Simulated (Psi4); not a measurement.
# MP2/cc-pV(D+d)Z (density fitting with def2-universal-jkfit, density fitting for correlation, sweep point 2) run of GeH2ClF (SMILES [F][GeH2][Cl])

Aim: the vertical electron affinity of GeH2ClF at MP2/cc-pV(D+d)Z (density fitting with def2-universal-jkfit, density fitting for correlation, sweep point 2), from 2 runs. 

The results are computed with Psi4 1.11.

## (1) The molecule

GeH2ClF has 5 atoms, charge 0, and is taken as a singlet. As SMILES, `[F][GeH2][Cl]`. Geometry: relaxed at PBE0-D4/def2-TZVP.

Bond lengths: F1–Ge2 1.730 Å, Ge2–Cl3 2.133 Å, Ge2–H4 1.528 Å, Ge2–H5 1.528 Å. Angles: F1–Ge2–Cl3 106.4°, F1–Ge2–H4 107.1°, F1–Ge2–H5 107.1°, Cl3–Ge2–H4 109.1°, Cl3–Ge2–H5 109.1°, H4–Ge2–H5 117.4°.

## (2) The energy at MP2/cc-pV(D+d)Z (density fitting with def2-universal-jkfit, density fitting for correlation, sweep point 2)

Input file clfgeh2.inp:

```
memory 1600 mb

molecule m {
  0 1
  F     -0.242000    -0.508000     1.588600
  Ge     0.139900    -0.089200    -0.045500
  Cl    -1.390300     1.244900    -0.698900
  H      0.067600    -1.375500    -0.867400
  H      1.474700     0.654200    -0.018300
  symmetry c1
}

set {
  puream true
  scf_type df
  num_frozen_docc 15
  df_basis_scf def2-universal-jkfit
}

E, wfn = energy('mp2/cc-pV(D+d)Z', return_wfn=True)
print_variables()
```

Command:

```
psi4 clfgeh2.inp clfgeh2.out -n 1
```

clfgeh2.out:

```text
[...]
  Running in c1 symmetry.
[...]
  Nuclear repulsion =  281.182606757185397
[...]
  Multiplicity = 1
[...]
  Nalpha       = 30
  Nbeta        = 30
[...]
    Number of basis functions: 74
[...]
   @DF-RHF iter   1: -2635.05596140258285   -4.00030e+00   1.36412e-02 ADIIS/DIIS
[...]
   @DF-RHF iter  11: -2635.51978853992023   -1.36424e-11   9.33014e-09 DIIS
[...]
    Orbital Energies [Eh]
    ---------------------
    Doubly Occupied:
       1A   -405.368558     2A   -104.834321     3A    -52.268201
       4A    -46.357739     5A    -46.357307     6A    -46.356638
       7A    -26.276338     8A    -10.562562     9A     -8.029694
      10A     -8.026967    11A     -8.026895    12A     -7.289947
      13A     -5.266807    14A     -5.265236    15A     -5.262602
      16A     -1.746075    17A     -1.735751    18A     -1.730670
      19A     -1.728736    20A     -1.728338    21A     -1.547973
      22A     -1.100913    23A     -0.769396    24A     -0.645518
      25A     -0.641539    26A     -0.621113    27A     -0.530812
      28A     -0.519216    29A     -0.475903    30A     -0.460404
[...]
  @DF-RHF Final Energy: -2635.51978853992023
   => Energetics <=
    Nuclear Repulsion Energy =            281.1826067571853969
    One-Electron Energy =               -4230.3404481144771125
    Two-Electron Energy =                1313.6380528173710900
    Total Energy =                      -2635.5197885399202278
[...]
 Multipole Moments:
 ------------------------------------------------------------------------------------
     Multipole            Electronic (a.u.)      Nuclear  (a.u.)        Total (a.u.)
 ------------------------------------------------------------------------------------
 L = 1.  Multiply by 2.5417464519 to convert [e a0] to [Debye]
 Dipole X            :          2.1169591           -1.3410865            0.7758727
 Dipole Y            :         -1.6703874            1.4129620           -0.2574253
 Dipole Z            :          0.4853551           -1.1556266           -0.6702715
 Magnitude           :                                                    1.0571235
[...]
```

It took 3.6 s on 1 thread of AMD EPYC 9R45 (Zen 5), shared host; peak memory 0.3 GiB.

## (3) The doublet anion at the same level

Input file job.dat:

```
memory 1600 mb

molecule system {
  -1 2
  F     -0.242000    -0.508000     1.588600
  Ge     0.139900    -0.089200    -0.045500
  Cl    -1.390300     1.244900    -0.698900
  H      0.067600    -1.375500    -0.867400
  H      1.474700     0.654200    -0.018300
  units angstrom
  symmetry c1
}

set basis cc-pV(D+d)Z
set reference uhf
set puream true
set scf_type df
set num_frozen_docc 15
set maxiter 100
set df_basis_scf def2-universal-jkfit

energy("mp2")
```

Command:

```
psi4 job.dat job.out -n 1
```

job.out:

```text
[...]
  Running in c1 symmetry.
[...]
  Nuclear repulsion =  281.182606757185397
[...]
  Multiplicity = 2
[...]
  Nalpha       = 31
  Nbeta        = 30
[...]
    Number of basis functions: 74
[...]
   @DF-UHF iter   1: -2634.74582786138035   -3.69016e+00   1.50407e-02 ADIIS/DIIS
[...]
   @DF-UHF iter  23: -2635.39941680781385   -5.00222e-12   4.70986e-09 DIIS
[...]
   @S^2 Observed:                7.577628838E-01
[...]
    Orbital Energies [Eh]
    ---------------------
    Alpha Occupied:
       1A   -405.089918     2A   -104.592793     3A    -51.991416
       4A    -46.080137     5A    -46.079948     6A    -46.078000
       7A    -26.011578     8A    -10.322549     9A     -7.790660
      10A     -7.786354    11A     -7.786191    12A     -7.017007
      13A     -4.992194    14A     -4.989594    15A     -4.987390
      16A     -1.473044    17A     -1.461929    18A     -1.454703
      19A     -1.453354    20A     -1.452425    21A     -1.304969
      22A     -0.875265    23A     -0.540932    24A     -0.407627
      25A     -0.396163    26A     -0.385934    27A     -0.299441
      28A     -0.297858    29A     -0.255656    30A     -0.233977
      31A      0.099338
[...]
  @DF-UHF Final Energy: -2635.39941680781385
   => Energetics <=
    Nuclear Repulsion Energy =            281.1826067571853969
    One-Electron Energy =               -4245.7324776727100470
    Two-Electron Energy =                1329.1504541077108570
    Total Energy =                      -2635.3994168078133953
  UHF NO Occupations:
  HONO-2 :   29  A 1.9989442
  HONO-1 :   30  A 1.9986483
  HONO-0 :   31  A 1.0000000
  LUNO+0 :   32  A 0.0013517
  LUNO+1 :   33  A 0.0010558
[...]
 Multipole Moments:
 ------------------------------------------------------------------------------------
     Multipole            Electronic (a.u.)      Nuclear  (a.u.)        Total (a.u.)
 ------------------------------------------------------------------------------------
 L = 1.  Multiply by 2.5417464519 to convert [e a0] to [Debye]
 Dipole X            :          1.8899720           -1.3410865            0.5488855
 Dipole Y            :         -1.5984428            1.4129620           -0.1854808
 Dipole Z            :          0.6896135           -1.1556266           -0.4660131
 Magnitude           :                                                    0.7435366
[...]
```

It took 3.9 s on 1 thread of AMD EPYC 9R45 (Zen 5), shared host; peak memory 0.3 GiB.

## (4) Summary of results

At MP2/cc-pV(D+d)Z (density fitting with def2-universal-jkfit, density fitting for correlation, sweep point 2), 15 core orbitals frozen:

| quantity | value |
| --- | --- |
| singlet GeH2ClF: total energy | -2635.95888 Eh |
| singlet GeH2ClF: HOMO energy (Hartree–Fock orbitals) | -12.53 eV |
| singlet GeH2ClF: LUMO energy (Hartree–Fock orbitals) | 3.31 eV |
| singlet GeH2ClF: HOMO–LUMO gap (Hartree–Fock orbitals) | 15.84 eV |
| singlet GeH2ClF: correlation energy (15 core orbitals frozen) | -439.1 mEh |
| doublet anion: total energy | -2635.85293 Eh |
| doublet anion: HOMO energy (Hartree–Fock orbitals) (highest over α and β) | 2.70 eV |
| doublet anion: LUMO energy (Hartree–Fock orbitals) (lowest over α and β) | 8.89 eV |
| doublet anion: correlation energy (15 core orbitals frozen) | -453.5 mEh |
| doublet anion: ⟨S²⟩ of the reference determinant | 0.758 |
| vertical electron affinity (to the doublet anion) | -2.883 eV |

In words: The anion lies 2.88 eV (66 kcal/mol) above the neutral: the electron isn't bound at this level, and such a value depends on the basis. The HOMO (doublet anion) lies at positive energy, 2.70 eV: the electron is unbound at this level or held by a compact basis; values depend on the basis.
